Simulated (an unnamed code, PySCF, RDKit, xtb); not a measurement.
# InBGeSiH4: a search for the lowest isomer, part 2 of 2

Given the formula InBGeSiH4 and nothing else, which arrangement of the atoms is the most stable in the gas at 298.15 K, and what are its properties?

xtb, the unnamed code and PySCF; isolated molecules.

### 10 The final energy

Single points at CCSD(T)/def2-SVP + MP2/def2-TZVPP - MP2/def2-SVP on the refined geometries decide the order.

c885, CCSD(T)/def2-SVP:

Input file input.yaml:

```yaml
crystal:
  periodic: [false, false, false]
  atoms:
    - {symbol: B, position_ang: [0.838091, 0.467895, 0.469589]}
    - {symbol: Ge, position_ang: [-0.737788, -1.757272, 0.882383]}
    - {symbol: In, position_ang: [0.007815, -0.938111, -1.885735]}
    - {symbol: Si, position_ang: [-1.072232, 0.459461, 1.010162]}
    - {symbol: H, position_ang: [0.992512, 0.798207, -0.736161]}
    - {symbol: H, position_ang: [-2.127583, 1.487593, 1.232346]}
    - {symbol: H, position_ang: [1.725920, 0.888773, 1.180745]}
    - {symbol: H, position_ang: [1.030244, -0.838226, 0.473181]}
basis:
  gaussian:
    orbitals: def2-SVP
correlation:
  method: ccsd_t
  frozen_orbitals: {H: 0, B: 1, Si: 5, In: 4, Ge: 9}
```

The run is started by

```console
dft run input.yaml --threads 2 --pin off --max-ram 4350MiB --events-out events.jsonl --progress --plain --runs-dir runs
```

Output, cut to the lines that bear on the results:

```text
Warning: RAYON_NUM_THREADS=2 ignored (pool sized by the plan → 2); use --threads N
Functional definition: HF
  name "HF"
[...]
1172 factors; integrals over basis functions are off by at most 1.2e-3 eV
[...]
mean field -70207.55487426 eV, -2580.0800532391 hartree, gradient 2.8e-6 eV, S^2 0.000000; 1 other end points of the search recorded, 0 dependent functions left out; unrestricted orbitals would lower it
19 core orbitals not correlated: weight in the atoms' cores, before any rotation towards them, 1.000 or more for the frozen orbitals, at most 0.000 for the correlated occupied ones
reference -70207.55487426 eV, -2580.0800532391 hartree; 19, 19 occupied and 72, 72 virtual orbitals, 1172 factors
second order -13.60083474 eV of doubles, -0.00000000 eV of singles
cycle   1  -13.99352671 eV  change   -3.9e-1 eV  update   1.2e-1
[...]
cycle  11  -14.64114594 eV  change   -2.6e-5 eV  update   2.1e-5
perturbative correction -0.68023679 eV, -0.0249982411 hartree
Total energy: -70222.87625699 eV, -2580.6431036694 hartree
```

Wall time 8.4 s (2 threads of Intel Xeon 6975P-C (Granite Rapids), shared host).

### 11 c885 at MP2/def2-TZVPP

Input file input.yaml:

```yaml
basis:
  gaussian: {orbitals: def2-TZVPP}
crystal:
  periodic: [false, false, false]
  atoms:
    - symbol: B
      position_ang: [0.838091, 0.467895, 0.469589]
    - symbol: Ge
      position_ang: [-0.737788, -1.757272, 0.882383]
    - symbol: In
      position_ang: [0.007815, -0.938111, -1.885735]
    - symbol: Si
      position_ang: [-1.072232, 0.459461, 1.010162]
    - symbol: H
      position_ang: [0.992512, 0.798207, -0.736161]
    - symbol: H
      position_ang: [-2.127583, 1.487593, 1.232346]
    - symbol: H
      position_ang: [1.725920, 0.888773, 1.180745]
    - symbol: H
      position_ang: [1.030244, -0.838226, 0.473181]
correlation: {method: mp2, frozen_orbitals: {H: 0, B: 1, Si: 5, In: 4, Ge: 9}}
```

The run is started by

```console
dft run input.yaml --threads 2 --pin off --max-ram 4350MiB --events-out events.jsonl --progress --plain --runs-dir runs
```

Output, cut to the lines that bear on the results:

```text
Warning: RAYON_NUM_THREADS=2 ignored (pool sized by the plan → 2); use --threads N
[... 2 set-up lines as earlier in the session ...]
[...]
1549 factors; integrals over basis functions are off by at most 1.5e-3 eV
[...]
mean field -70218.37327045 eV, -2580.4776219663 hartree, gradient 2.9e-6 eV, S^2 0.000000; 2 other end points of the search recorded, 0 dependent functions left out; unrestricted orbitals would lower it
19 core orbitals not correlated: weight in the atoms' cores, before any rotation towards them, 1.000 or more for the frozen orbitals, at most 0.000 for the correlated occupied ones
reference -70218.37327045 eV, -2580.4776219663 hartree; 19, 19 occupied and 189, 189 virtual orbitals, 1549 factors
second order -20.97524399 eV of doubles, -0.00000000 eV of singles
Total energy: -70239.34851444 eV, -2581.2484479653 hartree
```

Wall time 6.9 s (2 threads of Intel Xeon 6975P-C (Granite Rapids), shared host); peak memory 0.67 GiB.

### 12 c552 at CCSD(T)/def2-SVP

Input file input.yaml:

```yaml
crystal:
  periodic: [false, false, false]
  atoms:
    - symbol: B
      position_ang: [-0.544950, 0.464133, -0.532011]
    - symbol: Ge
      position_ang: [1.048279, 1.894413, -0.242208]
    - symbol: In
      position_ang: [0.649711, -1.975750, -1.640574]
    - symbol: Si
      position_ang: [1.278791, -0.279096, 0.515088]
    - symbol: H
      position_ang: [-1.583921, 0.993210, -0.191847]
    - symbol: H
      position_ang: [0.934411, -0.627215, 1.936948]
    - symbol: H
      position_ang: [-0.563850, 0.067511, -1.719901]
    - symbol: H
      position_ang: [-0.525921, -0.642464, 0.150304]
basis:
  gaussian:
    orbitals: def2-SVP
correlation:
  method: ccsd_t
  frozen_orbitals: {H: 0, B: 1, Si: 5, In: 4, Ge: 9}
```

The run is started by

```console
dft run input.yaml --threads 2 --pin off --max-ram 4350MiB --events-out events.jsonl --progress --plain --runs-dir runs
```

Output, cut to the lines that bear on the results:

```text
Warning: RAYON_NUM_THREADS=2 ignored (pool sized by the plan → 2); use --threads N
[... 2 set-up lines as earlier in the session ...]
[...]
1173 factors; integrals over basis functions are off by at most 1.2e-3 eV
[...]
mean field -70207.59049559 eV, -2580.0813622990 hartree, gradient 4.7e-6 eV, S^2 0.000000; 2 other end points of the search recorded, 0 dependent functions left out
19 core orbitals not correlated: weight in the atoms' cores, before any rotation towards them, 1.000 or more for the frozen orbitals, at most 0.000 for the correlated occupied ones
reference -70207.59049559 eV, -2580.0813622990 hartree; 19, 19 occupied and 72, 72 virtual orbitals, 1173 factors
second order -13.44152470 eV of doubles, -0.00000000 eV of singles
cycle   1  -13.91176306 eV  change   -4.7e-1 eV  update   1.2e-1
[...]
cycle  12  -14.56803187 eV  change    1.5e-5 eV  update   3.0e-5
perturbative correction -0.63958610 eV, -0.0235043555 hartree
Total energy: -70222.79811356 eV, -2580.6402319511 hartree
```

It took 8.7 s on 2 threads of Intel Xeon 6975P-C (Granite Rapids), shared host.

For c885, c084 the log finds that unrestricted Hartree-Fock orbitals lie lower, a sign to watch the closed-shell reference there.

### 13 The ranking

Energies in kcal/mol from c885; G adds the thermal terms to the CCSD(T)/def2-SVP + MP2/def2-TZVPP - MP2/def2-SVP energy.

```
label                     SMILES     spin  PBE0-D3(BJ)/def2-SVP  HF/def2-SVP  MP2/def2-SVP  CCSD(T)/def2-SVP + MP2/def2-TZVPP - MP2/def2-SVP    G  share at equilibrium     T1
 c885       [BH3][SiH][Ge][In] ‡  singlet                   0.0          0.0           0.0                                               0.0  0.0                90.6 %  0.016
 c552  [In][SiH]1[H][BH2][Ge]1 ‡  singlet                   0.3         -0.8           2.9                                               1.5  1.5                 7.0 %  0.017
 c084    [BH2]1[SiH][GeH][In]1 ‡  singlet                   7.3          9.2           4.4                                               2.9  2.2                 2.4 %  0.019
```

‡ marks the bonded skeleton alone, with all bonds drawn single: no Lewis structure was assigned that passes a check against the bond lengths.

Lowest found: c885, `[BH3][SiH][Ge][In]` ‡, a singlet of point group C1. Bond lengths: Ge2–In3 2.982 Å, B1–Si4 1.985 Å, Ge2–Si4 2.245 Å, B1–H5 1.260 Å, Si4–H6 1.490 Å, B1–H7 1.213 Å, B1–H8 1.320 Å. Angles: In3–Ge2–Si4 79.6°, B1–Si4–Ge2 81.1°, B1–Si4–H6 136.0°, Ge2–Si4–H6 142.7°, Si4–B1–H5 112.3°, Si4–B1–H7 123.1°, Si4–B1–H8 97.8°, H5–B1–H7 112.4°, H5–B1–H8 104.1°, H7–B1–H8 103.6°.

```xyz
8

B     0.8381    0.4679    0.4696
Ge   -0.7378   -1.7573    0.8824
In    0.0078   -0.9381   -1.8857
Si   -1.0722    0.4595    1.0102
H     0.9925    0.7982   -0.7362
H    -2.1276    1.4876    1.2323
H     1.7259    0.8888    1.1807
H     1.0302   -0.8382    0.4732
```

‡ marks the bonded skeleton alone, with all bonds drawn single: no Lewis structure was assigned that passes a check against the bond lengths.

### 14 Density, orbitals and dipole (PBE0/def2-TZVPD)

Input file input.yaml:

```yaml
crystal:
  periodic: [false, false, false]
  atoms:
    - {symbol: B, position_ang: [0.838091, 0.467895, 0.469589]}
    - {symbol: Ge, position_ang: [-0.737788, -1.757272, 0.882383]}
    - {symbol: In, position_ang: [0.007815, -0.938111, -1.885735]}
    - {symbol: Si, position_ang: [-1.072232, 0.459461, 1.010162]}
    - {symbol: H, position_ang: [0.992512, 0.798207, -0.736161]}
    - {symbol: H, position_ang: [-2.127583, 1.487593, 1.232346]}
    - {symbol: H, position_ang: [1.725920, 0.888773, 1.180745]}
    - {symbol: H, position_ang: [1.030244, -0.838226, 0.473181]}
basis:
  gaussian: {orbitals: def2-TZVPD}
hamiltonian: {xc: pbe0}
output: {forces: true, orbitals: {seedname: orbitals}}
```

The run is started by

```console
dft run input.yaml --threads 2 --pin off --max-ram 4350MiB --events-out events.jsonl --progress --plain --runs-dir runs
```

Output, cut to the lines that bear on the results:

```text
Warning: RAYON_NUM_THREADS=2 ignored (pool sized by the plan → 2); use --threads N
[... 2 set-up lines as earlier in the session ...]
[...]
1604 factors; their error is unknown
[...]
mean field -70299.45807121 eV, -2583.4574334329 hartree, gradient 1.7e-5 eV, S^2 0.000000; 0 other end points of the search recorded, 0 dependent functions left out
[...]
reference -70299.45811245 eV, -2583.4574349485 hartree; 38, 38 occupied and 188, 188 virtual orbitals, 1604 factors
[...]
Atom 3 at    -1.072232     0.459461     1.010162 Å, force     0.055005    -0.067814    -0.055395 eV/Å
Atom 4 at     0.992512     0.798207    -0.736161 Å, force    -0.045373    -0.103495     0.146509 eV/Å
Atom 5 at    -2.127583     1.487593     1.232346 Å, force     0.078624    -0.060968    -0.020685 eV/Å
Atom 6 at     1.725920     0.888773     1.180745 Å, force    -0.201595    -0.091789    -0.160022 eV/Å
Atom 7 at     1.030244    -0.838226     0.473181 Å, force    -0.060828     0.084900    -0.019403 eV/Å
Dipole moment:    -0.302236    -0.142517    -0.469362 e Å
```

Run time: 7.2 s. Hardware: 2 threads of Intel Xeon 6975P-C (Granite Rapids), shared host; peak memory 0.82 GiB.

### 15 Frequencies after a tight-binding relaxation (GFN2-xTB)

Input file start.xyz:

```xyz
8
c885
B      0.838091     0.467895     0.469589
Ge    -0.737788    -1.757272     0.882383
In     0.007815    -0.938111    -1.885735
Si    -1.072232     0.459461     1.010162
H      0.992512     0.798207    -0.736161
H     -2.127583     1.487593     1.232346
H      1.725920     0.888773     1.180745
H      1.030244    -0.838226     0.473181
```

The run is started by

```console
xtb start.xyz --gfn 2 --ohess tight
```

Output, cut to the lines that bear on the results:

```text
[...]
         ::                     SUMMARY                     ::
         :::::::::::::::::::::::::::::::::::::::::::::::::::::
         :: total energy              -8.133629916449 Eh    ::
         :: gradient norm              0.000167738435 Eh/a0 ::
         :: HOMO-LUMO gap              0.928070935385 eV    ::
         ::.................................................::
         :: SCC energy                -8.183622940222 Eh    ::
         :: -> isotropic ES            0.043527497357 Eh    ::
         :: -> anisotropic ES         -0.009018029588 Eh    ::
         :: -> anisotropic XC         -0.002059940292 Eh    ::
         :: -> dispersion             -0.009514147643 Eh    ::
         :: repulsion energy           0.049993023773 Eh    ::
         :: add. restraining           0.000000000000 Eh    ::
         :: total charge               0.000000000000 e     ::
         :::::::::::::::::::::::::::::::::::::::::::::::::::::
[...]
          | TOTAL ENERGY               -8.133629916295 Eh   |
          | TOTAL ENTHALPY             -8.088474057478 Eh   |
          | TOTAL FREE ENERGY          -8.130823647909 Eh   |
          | GRADIENT NORM               0.000167685724 Eh/α |
[...]
```

### 16 Electronic excitations (TD-B3LYP/def2-SVPD)

An in-house driver calls PySCF's response routines at TD-B3LYP/def2-SVPD; it has no typed input.

Output:

```text
coarse grid: 36984 points
cycle   1  E = -2580.3399589208  dE = -1.838e+01  |g| = 2.727e+00  |ddm| = 1.533e+01
cycle   2  E = -2524.5489081490  dE =  5.579e+01  |g| = 7.329e+00  |ddm| = 3.294e+01
cycle   3  E = -2583.3626311280  dE = -5.881e+01  |g| = 9.590e-01  |ddm| = 3.295e+01
cycle   4  E = -2582.4415598514  dE =  9.211e-01  |g| = 1.509e+00  |ddm| = 3.787e+00
cycle   5  E = -2583.5783650288  dE = -1.137e+00  |g| = 3.167e-01  |ddm| = 2.547e+00
cycle   6  E = -2583.6117518914  dE = -3.339e-02  |g| = 1.530e-01  |ddm| = 1.003e+00
cycle   7  E = -2583.6225198036  dE = -1.077e-02  |g| = 4.859e-02  |ddm| = 4.842e-01
cycle   8  E = -2583.6231738299  dE = -6.540e-04  |g| = 2.750e-02  |ddm| = 1.713e-01
cycle   9  E = -2583.6234889624  dE = -3.151e-04  |g| = 4.765e-03  |ddm| = 7.732e-02
cycle  10  E = -2583.6234990359  dE = -1.007e-05  |g| = 9.774e-04  |ddm| = 1.371e-02
cycle  11  E = -2583.6234993785  dE = -3.426e-07  |g| = 5.029e-04  |ddm| = 3.957e-03
final grid: 71704 points
cycle  12  E = -2583.6234544679  dE =  2.373e-07  |g| = 9.267e-04  |ddm| = 6.238e-03
cycle  13  E = -2583.6234530042  dE =  1.464e-06  |g| = 2.012e-03  |ddm| = 6.021e-03
cycle  14  E = -2583.6234548629  dE = -1.859e-06  |g| = 2.020e-04  |ddm| = 3.967e-03
cycle  15  E = -2583.6234548784  dE = -1.553e-08  |g| = 2.441e-05  |ddm| = 5.490e-04
cycle  16  E = -2583.6234548786  dE = -2.565e-10  |g| = 5.897e-06  |ddm| = 6.878e-05
converged SCF energy = -2583.6234548786

Static polarisability (au): isotropic 140.145, principal 108.012 134.198 178.224

Singlet excitations
state   eV       nm        f      main configurations
  1   2.2492    551.2   0.00312   H->L 0.92
  2   2.5995    477.0   0.00202   H-1->L 0.91
  3   2.7998    442.8   0.00085   H->L+1 0.94
  4   3.3483    370.3   0.01801   H-1->L+1 0.87, H->L+2 0.09
  5   3.4629    358.0   0.06607   H->L+2 0.64, H-1->L+2 0.11, H->L+3 0.08
  6   3.6114    343.3   0.00913   H-1->L+2 0.84
  7   3.7409    331.4   0.06689   H->L+3 0.82
  8   4.2193    293.9   0.02382   H-1->L+3 0.73, H->L+4 0.21

Triplet excitations (Tamm-Dancoff, eV): 1.5499 2.2535 2.3991
```

The roots found:

```
excited state  energy (eV)  strength
            1        2.249    0.0031
            2        2.599    0.0020
            3        2.800    0.0008
            4        3.348    0.0180
            5        3.463    0.0661
            6        3.611    0.0091
            7        3.741    0.0669
            8        4.219    0.0238
```

### 17 The cation at the same geometry (PBE0/def2-TZVPD)

input.yaml: that of step 14 with these lines changed.

```diff
@@ -1 +1,4 @@
+basis:
+  gaussian:
+    orbitals: def2-TZVPD
 crystal:
@@ -11,5 +14,7 @@
     - {symbol: H, position_ang: [1.030244, -0.838226, 0.473181]}
-basis:
-  gaussian: {orbitals: def2-TZVPD}
-hamiltonian: {xc: pbe0}
-output: {forces: true, orbitals: {seedname: orbitals}}
+total_charge: 1
+magnetization:
+  spin_polarized: true
+  initial_magnetization: 1
+hamiltonian:
+  xc: {name: PBE0}
```

The run is started by

```console
dft run input.yaml --threads 2 --pin off --max-ram 4350MiB --events-out events.jsonl --progress --plain --runs-dir runs
```

Output, cut to the lines that bear on the results:

```text
Warning: RAYON_NUM_THREADS=2 ignored (pool sized by the plan → 2); use --threads N
[... 2 set-up lines as earlier in the session ...]
[...]
1604 factors; their error is unknown
[...]
mean field -70292.15931130 eV, -2583.1892089535 hartree, gradient 2.8e-5 eV, S^2 0.757801; 2 other end points of the search recorded, 0 dependent functions left out
reference -70292.15934974 eV, -2583.1892103661 hartree; 38, 37 occupied and 188, 189 virtual orbitals, 1604 factors
Total energy: -70292.15934974 eV, -2583.1892103661 hartree
```

Run time: 13 s. Hardware: 2 threads of Intel Xeon 6975P-C (Granite Rapids), shared host; peak memory 1 GiB.

Difference from the parent: 7.30 eV.

### 18 The anion at the same geometry (PBE0/def2-TZVPD)

input.yaml: that of step 17 with these lines changed.

```diff
@@ -1,4 +1 @@
-basis:
-  gaussian:
-    orbitals: def2-TZVPD
 crystal:
@@ -14,3 +11,6 @@
     - {symbol: H, position_ang: [1.030244, -0.838226, 0.473181]}
-total_charge: 1
+basis:
+  gaussian:
+    orbitals: def2-TZVPD
+total_charge: -1
 magnetization:
@@ -19,2 +19,4 @@
 hamiltonian:
-  xc: {name: PBE0}
+  xc: pbe0
+scf:
+  lower_state_search: "off"
```

The run is started by

```console
dft run input.yaml --threads 2 --pin off --max-ram 4350MiB --events-out events.jsonl --progress --plain --runs-dir runs
```

Output, cut to the lines that bear on the results:

```text
Warning: RAYON_NUM_THREADS=2 ignored (pool sized by the plan → 2); use --threads N
[... 2 set-up lines as earlier in the session ...]
[...]
1604 factors; their error is unknown
[...]
mean field -70300.46002333 eV, -2583.4942544942 hartree, gradient 4.2e-6 eV, S^2 0.766108; 0 other end points of the search recorded, 0 dependent functions left out
reference -70300.46006635 eV, -2583.4942560751 hartree; 39, 38 occupied and 187, 188 virtual orbitals, 1604 factors
Total energy: -70300.46006635 eV, -2583.4942560751 hartree
Checks for a lower state left out: stability, starts, cluster_reference, orbital_swaps, neighbouring_geometries, increment
```

Run time: 8.1 s. Hardware: 2 threads of Intel Xeon 6975P-C (Granite Rapids), shared host; peak memory 0.92 GiB.

Parent less the species with the added electron: 1.00 eV.

### 19 The triplet at the same geometry (PBE0/def2-TZVPD)

input.yaml: that of step 18 with these lines changed.

```diff
@@ -1 +1,3 @@
+basis:
+  gaussian: {orbitals: def2-TZVPD}
 crystal:
@@ -11,12 +13,3 @@
     - {symbol: H, position_ang: [1.030244, -0.838226, 0.473181]}
-basis:
-  gaussian:
-    orbitals: def2-TZVPD
-total_charge: -1
-magnetization:
-  spin_polarized: true
-  initial_magnetization: 1
-hamiltonian:
-  xc: pbe0
-scf:
-  lower_state_search: "off"
+hamiltonian: {xc: pbe0}
+magnetization: {spin_polarized: true, initial_magnetization: 2}
```

The run is started by

```console
dft run input.yaml --threads 2 --pin off --max-ram 4350MiB --events-out events.jsonl --progress --plain --runs-dir runs
```

Output, cut to the lines that bear on the results:

```text
Warning: RAYON_NUM_THREADS=2 ignored (pool sized by the plan → 2); use --threads N
[... 2 set-up lines as earlier in the session ...]
[...]
1604 factors; their error is unknown
[...]
mean field -70297.98530660 eV, -2583.4033103317 hartree, gradient 3.6e-5 eV, S^2 2.014627; 6 other end points of the search recorded, 0 dependent functions left out
reference -70297.98535255 eV, -2583.4033120205 hartree; 39, 37 occupied and 187, 189 virtual orbitals, 1604 factors
Total energy: -70297.98535255 eV, -2583.4033120205 hartree
```

It took 16 s on 2 threads of Intel Xeon 6975P-C (Granite Rapids), shared host; peak memory 1.1 GiB.

It lies 1.47 eV above the singlet.

### 20 What came out

This closing draws on all 2 parts.

| quantity | value |
| --- | --- |
| lowest structure found | [BH3][SiH][Ge][In] ‡, singlet, C1 |
| next finalist | [In][SiH]1[H][BH2][Ge]1 ‡, singlet, 1.5 kcal/mol higher in G |
| share at equilibrium, among the finalists | 90.6 % |
| funnel | 81 starts, 67 minima at GFN2-xTB, 11 screening runs, 4 rescued, 4 relaxed, 3 ranked |
| harmonic wavenumbers, lowest and highest (PBE0-D3(BJ)/def2-SVP) | 83 and 2578 cm⁻¹ |
| rotational constants, same geometry | 0.09776, 0.03338, 0.0276 cm⁻¹ |
| dipole moment (PBE0/def2-TZVPD) | 2.77 D |
| HOMO energy (PBE0/def2-TZVPD) | -5.68 eV |
| LUMO energy (PBE0/def2-TZVPD) | -2.42 eV |
| HOMO–LUMO gap (PBE0/def2-TZVPD) | 3.26 eV |
| lowest excitation (TD-B3LYP/def2-SVPD) | 2.25 eV (f = 0.003) |
| strongest of the states computed, same level | 3.74 eV (f = 0.067) |
| lowest triplet excitation, same level, Tamm-Dancoff | 1.55 eV |
| vertical ionisation energy | 7.30 eV |
| vertical electron affinity | 1.00 eV |
| vertical triplet less singlet | +1.47 eV |

**Reading.** `[BH3][SiH][Ge][In]` ‡ comes out lowest. It came from a random start; the drawn patterns missed it. The margin, 1.5 kcal/mol, is modest. PBE0-D3(BJ)/def2-SVP and MP2/def2-SVP already put its bonding pattern lowest among the structures in one piece; HF/def2-SVP favours the singlet [In][SiH]1[H][BH2][Ge]1 ‡. Spin-orbit coupling, which matters for elements this heavy, is left out. The search is not exhaustive (a finite list of starts, one conformer a finalist), so a lower isomer can't be ruled out. Patterns outside the rules of the enumeration were met only by chance.

‡ marks the bonded skeleton alone, with all bonds drawn single: no Lewis structure was assigned that passes a check against the bond lengths.
